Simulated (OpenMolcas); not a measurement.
# UHF/ANO-R1 (sfX2C) run of GeH3O (SMILES [O][GeH3])

We compute the energy along one coordinate of GeH3O. 

The results are computed with OpenMolcas 26.06.

1 further run of the same task is left out (set aside as unsound or not needed). Runs told in other sessions of the task aren't counted.

## (1) The structure to begin with

GeH3O: 5 atoms, total charge 0, spin state doublet. SMILES: `[O][GeH3]`. Geometry: relaxed at PBE0-D4/def2-TZVP.

Bond lengths: O1–Ge2 1.795 Å, Ge2–H3 1.536 Å, Ge2–H4 1.536 Å, Ge2–H5 1.537 Å. Angles: O1–Ge2–H3 109.7°, O1–Ge2–H4 109.7°, O1–Ge2–H5 102.4°, H3–Ge2–H4 111.5°, H3–Ge2–H5 111.6°, H4–Ge2–H5 111.6°.

## (2) An energy scan at UHF/ANO-R1 (sfX2C)

point1.xyz reads:

```xyz
5
R = 1.615
O     -1.292227     0.371093     0.693851
Ge     0.072300    -0.056300    -0.056900
H     -0.162200    -0.091200    -1.574700
H      0.548000    -1.418100     0.471500
H      1.035700     1.073400     0.341400
```

calc.inp reads:

```
>>> EXPORT MOLCAS_PRINT=2

&GATEWAY
  Coord = point1.xyz
  Basis = ANO-R1
  Group = NoSym

&SEWARD

&SCF
  UHF
  Spin = 2
  PrOrbitals = 0
>>> ForEach K in (1, 2, 3, 4, 5, 6, 7, 8, 9)

&GATEWAY
  Coord = $CurrDir/point$K.xyz
  Basis = ANO-R1
  Group = NoSym

&SEWARD

&SCF
  UHF
  Spin = 2
  PrOrbitals = 0
  FileOrb = $Project.UhfOrb
>>> EndDo
```

Launch:

```console
$ export MOLCAS_MEM=1860
$ pymolcas calc.inp > calc.log
```

What it wrote:

```text
--- Start Module: gateway ---
[...]
--- Stop Module: gateway /rc=_RC_ALL_IS_WELL_ ---
[...]
      Basis functions           68
[...]
       Convergence after  16 Iterations
[...]
::    Total SCF energy                              -2173.7659472315
[...]
       Convergence after   2 Iterations
[...]
::    Total SCF energy                              -2173.7659472317
[...]
--- Start Module: seward ---
[...]
--- Stop Module: seward /rc=_RC_ALL_IS_WELL_ ---
[...]
--- Start Module: scf ---
[...]
       Convergence after   6 Iterations
[...]
::    Total SCF energy                              -2173.7108093189
[...]
      Total spin, S                                     0.9176293022
[...]
      Total electronic charge=   43.000000
      Total            charge=   -0.000000
[...]
      Dipole Moment (debye):
      Origin of the operator (angstrom)=   -0.6975    0.1860    0.3674
                   X= -1.4673E-01               Y=  3.0983E-02               Z=  7.0864E-02           Total=  1.6586E-01
      Quadrupole Moment (debye*angstrom):
[...]
--- Stop Module: scf /rc=_RC_ALL_IS_WELL_ ---
[...]
```

It took 72 s on 1 thread of Arm Neoverse V1, shared host; peak memory 0.45 GiB.

The scan, from its lowest point:

```
Ge2–O1 (Å)  energy (kJ/mol)
     1.615             52.2
     1.795              0.0
     1.974             31.9
     2.243            125.2
     2.602            182.9
     3.051            195.0
     3.589            196.6
     4.307            196.7
     5.384            196.9
```

## (3) Results

At UHF/ANO-R1 (sfX2C):

```
                 quantity           value
lowest energy of the scan  -2173.78582 Eh
```
